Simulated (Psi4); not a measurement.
# SnGeH6 (SMILES [GeH3][SnH3]) at B3LYP/def2-SVP (core potential)

What is the energy change on altering one bond length of SnGeH6 at B3LYP/def2-SVP (core potential)? 

The calculation is run with Psi4 1.11.

**1. The molecule**

SnGeH6 has 8 atoms, charge 0, and is taken as a singlet. SMILES: `[GeH3][SnH3]`. The shape is that of a PBE0-D4/def2-TZVP optimisation.

Bond lengths: Ge1–Sn2 2.595 Å, Ge1–H3 1.538 Å, Ge1–H4 1.538 Å, Ge1–H5 1.538 Å, Sn2–H6 1.707 Å, Sn2–H7 1.707 Å, Sn2–H8 1.707 Å. Some angles: Ge1–Sn2–H6 110.4°, Ge1–Sn2–H7 110.5°, Ge1–Sn2–H8 110.4°, Sn2–Ge1–H3 110.4°, Sn2–Ge1–H4 110.4°, Sn2–Ge1–H5 110.4°, H6–Sn2–H7 108.5°, H6–Sn2–H8 108.5°, H7–Sn2–H8 108.5°, H3–Ge1–H4 108.5°.

**2. The energy at B3LYP/def2-SVP (core potential)**

File calc.py:

```python
import psi4

psi4.set_memory(2200000000)
psi4.set_num_threads(1)
psi4.core.set_output_file('psi4.out', False)

molecule = psi4.geometry("""
0 1
Ge    -1.42504247     0.54008373    -1.96777181
Sn     1.42012918    -0.54858749     1.87517523
H     -3.45971059     2.47043896    -1.20847986
H     -2.74652795    -1.84928599    -2.96120084
H      0.16535104     1.67524221    -4.11828014
H     -0.35451262    -1.76273653     4.28060762
H      3.64906115    -2.72914247     1.04653033
H      2.92510707     2.09589524     2.94816173
units bohr
symmetry c1
""")

options = {'puream': True, 'e_convergence': 1e-09, 'd_convergence': 1e-08, 'scf_type': 'pk', 'dft_radial_points': 99, 'dft_spherical_points': 590}
psi4.set_options(options)

E = psi4.energy('b3lyp/def2-SVP')
print(f'total energy {E:.8f} hartree = {E * 27.211386:.5f} eV')
for k, v in sorted(psi4.core.scalar_variables().items()):
    print(f'{k:45s} {v:18.10f}')
```

The run is started by

```bash
$ python calc.py
```

psi4.out:

```text
[...]
    !!!  WARNING: ECP capability is in beta. Please check occupations closely.  !!!
[...]
  Running in c1 symmetry.
[...]
  Nuclear repulsion =  223.743527044746543
[...]
  Multiplicity = 1
[...]
  Nalpha       = 30
  Nbeta        = 30
[...]
    Number of basis functions: 88
[...]
   @RKS iter   1: -2293.17121530863596   -2.89677e+00   2.78005e-02 ADIIS/DIIS
[...]
   @RKS iter  10: -2294.73978806251898   -9.68612e-11   8.18222e-09 DIIS
[...]
    Orbital Energies [Eh]
    ---------------------
    Doubly Occupied:
       1A   -398.702755     2A    -49.770088     3A    -44.304256
       4A    -44.303810     5A    -44.303810     6A     -6.217875
       7A     -5.098812     8A     -4.391919     9A     -4.390913
      10A     -4.390913    11A     -3.439766    12A     -3.438984
      13A     -3.438984    14A     -1.214266    15A     -1.214266
      16A     -1.213638    17A     -1.211672    18A     -1.211672
      19A     -1.023626    20A     -1.023626    21A     -1.022002
      22A     -1.018920    23A     -1.018919    24A     -0.568760
      25A     -0.500289    26A     -0.351859    27A     -0.351852
      28A     -0.322396    29A     -0.322384    30A     -0.282230
[...]
  @RKS Final Energy: -2294.73978806251898
   => Energetics <=
    Nuclear Repulsion Energy =            223.7435270447465427
    One-Electron Energy =               -3720.5219402966022244
    Two-Electron Energy =                1282.1378113270347967
    DFT Exchange-Correlation Energy =     -80.0991861376983394
    Empirical Dispersion Energy =           0.0000000000000000
    VV10 Nonlocal Energy =                  0.0000000000000000
    Total Energy =                      -2294.7397880625189828
[...]
 Multipole Moments:
 ------------------------------------------------------------------------------------
     Multipole            Electronic (a.u.)      Nuclear  (a.u.)        Total (a.u.)
 ------------------------------------------------------------------------------------
 L = 1.  Multiply by 2.5417464519 to convert [e a0] to [Debye]
 Dipole X            :         33.7025845          -33.7272120           -0.0246275
 Dipole Y            :        -12.8958526           12.9052945            0.0094419
 Dipole Z            :         45.5186401          -45.5524115           -0.0337714
 Magnitude           :                                                    0.0428506
[...]
```

Standard output:

```text
total energy -2294.73978806 hartree = -62443.05014 eV
CURRENT ENERGY                                  -2294.7397880625
CURRENT REFERENCE ENERGY                        -2294.7397880625
DD SOLVATION ENERGY                                 0.0000000000
DFT FUNCTIONAL TOTAL ENERGY                     -2294.7397880625
DFT TOTAL ENERGY                                -2294.7397880625
DFT VV10 ENERGY                                     0.0000000000
DFT XC ENERGY                                     -80.0991861377
GRID ELECTRONS ALPHA                               29.9999999425
GRID ELECTRONS BETA                                29.9999999425
GRID ELECTRONS TOTAL                               59.9999998849
NUCLEAR REPULSION ENERGY                          223.7435270447
ONE-ELECTRON ENERGY                             -3720.5219402966
PCM POLARIZATION ENERGY                             0.0000000000
PE ENERGY                                           0.0000000000
SCF ITERATION ENERGY                            -2294.7397880625
SCF ITERATIONS                                     10.0000000000
SCF TOTAL ENERGY                                -2294.7397880625
TWO-ELECTRON ENERGY                              1282.1378113270
XC GRID RADIAL POINTS                              99.0000000000
XC GRID SPHERICAL POINTS                          590.0000000000
XC GRID TOTAL POINTS                           442822.0000000000
```

Run time: 7.8 s. Hardware: 1 thread of AMD EPYC 9R45 (Zen 5), shared host; peak memory 1.2 GiB.

**3. The distorted shape: energy and forces at B3LYP/def2-SVP (core potential)**

File job.json:

```json
{
 "schema_name": "qcschema_input",
 "schema_version": 1,
 "molecule": {
  "schema_name": "qcschema_molecule",
  "schema_version": 2,
  "symbols": ["Ge", "Sn", "H", "H", "H", "H", "H", "H"],
  "geometry": [-1.90219832, 0.19950973, -1.32256829, 0.94297334, -0.8891615, 2.52037876, -3.93686644, 2.12986496, -0.56327634, -3.2236838, -2.18985999, -2.31599732, 0.16535104, 1.67524221, -4.11828014, -0.83166847, -2.10331053, 4.92581114, 3.1719053, -3.06971647, 1.69173385, 2.44795122, 1.75532124, 3.59336525],
  "molecular_charge": 0,
  "molecular_multiplicity": 1,
  "fix_symmetry": "c1",
  "fix_com": true,
  "fix_orientation": true
 },
 "driver": "gradient",
 "model": {
  "method": "b3lyp",
  "basis": "def2-SVP"
 },
 "keywords": {
  "puream": true,
  "e_convergence": 1e-09,
  "d_convergence": 1e-08,
  "scf_type": "pk",
  "dft_radial_points": 99,
  "dft_spherical_points": 590,
  "scf_properties": ["MAYER_INDICES", "LOWDIN_CHARGES", "WIBERG_LOWDIN_INDICES"]
 }
}
```

The run is started by

```bash
$ psi4 --qcschema job.json -n 1 --memory 2200MB
```

stdout (excerpt; [...] marks lines left out):

```text
[...]
    !!!  WARNING: ECP capability is in beta. Please check occupations closely.  !!!
[...]
  Running in c1 symmetry.
[...]
  Nuclear repulsion =  220.817860788329625
[...]
  Multiplicity = 1
[...]
  Nalpha       = 30
  Nbeta        = 30
[...]
    Number of basis functions: 88
[...]
   @RKS iter   1: -2293.00622019514321   -2.88122e+00   2.80439e-02 DIIS/ADIIS
[...]
   @RKS iter  12: -2294.70547127520649   -9.09495e-13   2.19538e-09 DIIS
[...]
  @RKS Final Energy: -2294.70547127520649
   => Energetics <=
    Nuclear Repulsion Energy =            220.8178607883296252
    One-Electron Energy =               -3714.2698517714443369
    Two-Electron Energy =                1278.7858554332351559
    DFT Exchange-Correlation Energy =     -80.0393357253267794
    Empirical Dispersion Energy =           0.0000000000000000
    VV10 Nonlocal Energy =                  0.0000000000000000
    Total Energy =                      -2294.7054712752064916
[...]
 Multipole Moments:
 ------------------------------------------------------------------------------------
     Multipole            Electronic (a.u.)      Nuclear  (a.u.)        Total (a.u.)
 ------------------------------------------------------------------------------------
 L = 1.  Multiply by 2.5417464519 to convert [e a0] to [Debye]
 Dipole X            :         42.1938590          -42.3319439           -0.1380849
 Dipole Y            :         14.8589758          -14.9797002           -0.1207244
 Dipole Z            :        -16.0983818           16.3395039            0.2411221
 Magnitude           :                                                    0.3029549
[...]
  -Total Gradient:
     Atom            X                  Y                   Z
    ------   -----------------  -----------------  -----------------
       1       -0.029314699431    -0.021438115378     0.040891886551
       2       -0.003970479880    -0.000282829818    -0.000911746196
       3        0.001208928366    -0.003022132718     0.001931320166
       4        0.000546022913     0.001076176066     0.003583516877
       5        0.032474384531     0.022656263621    -0.042605945085
       6        0.002609367754     0.001428028268    -0.002605975728
       7       -0.002163074571     0.002343952333     0.000875134532
       8       -0.001392254870    -0.002761823209    -0.001158741362
[...]
```

The result, in JSON:

```text
{
 "driver": "gradient",
 "model": {
  "method": "b3lyp",
  "basis": "def2-SVP"
 },
 "success": true,
 "return_result": [-0.029314699430530243, -0.021438115378287975, 0.04089188655056152, -0.003970479879682725, -0.00028282981844973427, -0.0009117461964854232, 0.0012089283661059352, -0.003022132718133591, 0.001931320166115913, 0.0005460229131731414, 0.0010761760656875369, 0.0035835168774580733, 0.03247438453063381, 0.022656263620601143, -0.0426059450852378, 0.0026093677539014565, 0.0014280282680694326, -0.002605975728249041, -0.0021630745705341625, 0.002343952332829649, 0.0008751345323966472, -0.0013922548698898085, -0.0027618232090912825, -0.0011587413615230802],
 "properties": {
  "calcinfo_nbasis": 88,
  "calcinfo_nmo": 88,
  "calcinfo_nalpha": 30,
  "calcinfo_nbeta": 30,
  "calcinfo_natom": 8,
  "nuclear_repulsion_energy": 220.81786078832963,
  "return_energy": -2294.7054712752065,
  "return_gradient": [-0.029314699430530243, -0.021438115378287975, 0.04089188655056152, -0.003970479879682725, -0.00028282981844973427, -0.0009117461964854232, 0.0012089283661059352, -0.003022132718133591, 0.001931320166115913, 0.0005460229131731414, 0.0010761760656875369, 0.0035835168774580733, 0.03247438453063381, 0.022656263620601143, -0.0426059450852378, 0.0026093677539014565, 0.0014280282680694326, -0.002605975728249041, -0.0021630745705341625, 0.002343952332829649, 0.0008751345323966472, -0.0013922548698898085, -0.0027618232090912825, -0.0011587413615230802],
  "scf_one_electron_energy": -3714.2698517714443,
  "scf_two_electron_energy": 1278.7858554332352,
  "scf_xc_energy": -80.03933572532678,
  "scf_dipole_moment": [-0.138084943950183, -0.12072438007586683, 0.24112207383200257],
  "scf_total_energy": -2294.7054712752065,
  "scf_total_gradient": [-0.029314699430530243, -0.021438115378287975, 0.04089188655056152, -0.003970479879682725, -0.00028282981844973427, -0.0009117461964854232, 0.0012089283661059352, -0.003022132718133591, 0.001931320166115913, 0.0005460229131731414, 0.0010761760656875369, 0.0035835168774580733, 0.03247438453063381, 0.022656263620601143, -0.0426059450852378, 0.0026093677539014565, 0.0014280282680694326, -0.002605975728249041, -0.0021630745705341625, 0.002343952332829649, 0.0008751345323966472, -0.0013922548698898085, -0.0027618232090912825, -0.0011587413615230802],
  "scf_iterations": 12
 }
}
```

It took 13 s on 1 thread of AMD EPYC 9R45 (Zen 5), shared host; peak memory 1.2 GiB.

**4. Outcome**

At B3LYP/def2-SVP (core potential):

| quantity | value |
| --- | --- |
| first shape: total energy | -2294.73979 Eh |
| first shape: dipole moment | 0.11 D |
| first shape: HOMO energy | -7.68 eV |
| first shape: LUMO energy | -0.14 eV |
| first shape: HOMO–LUMO gap | 7.54 eV |
| distorted shape: total energy | -2294.70547 Eh |
| distorted shape: dipole moment | 0.77 D |
| distorted shape: HOMO energy | -7.67 eV |
| distorted shape: LUMO energy | -1.20 eV |
| distorted shape: HOMO–LUMO gap | 6.47 eV |
| distorted shape: largest force on an atom | 2.991 eV/Å |
| energy change with the Ge1–H5 bond stretched from 1.538 to 1.999 Å | 0.934 eV |

**Reading.** With the Ge1–H5 bond stretched from 1.538 to 1.999 Å the energy rises by 0.93 eV (90.1 kJ/mol). The first shape isn't relaxed at this level, so the change isn't measured from a minimum.
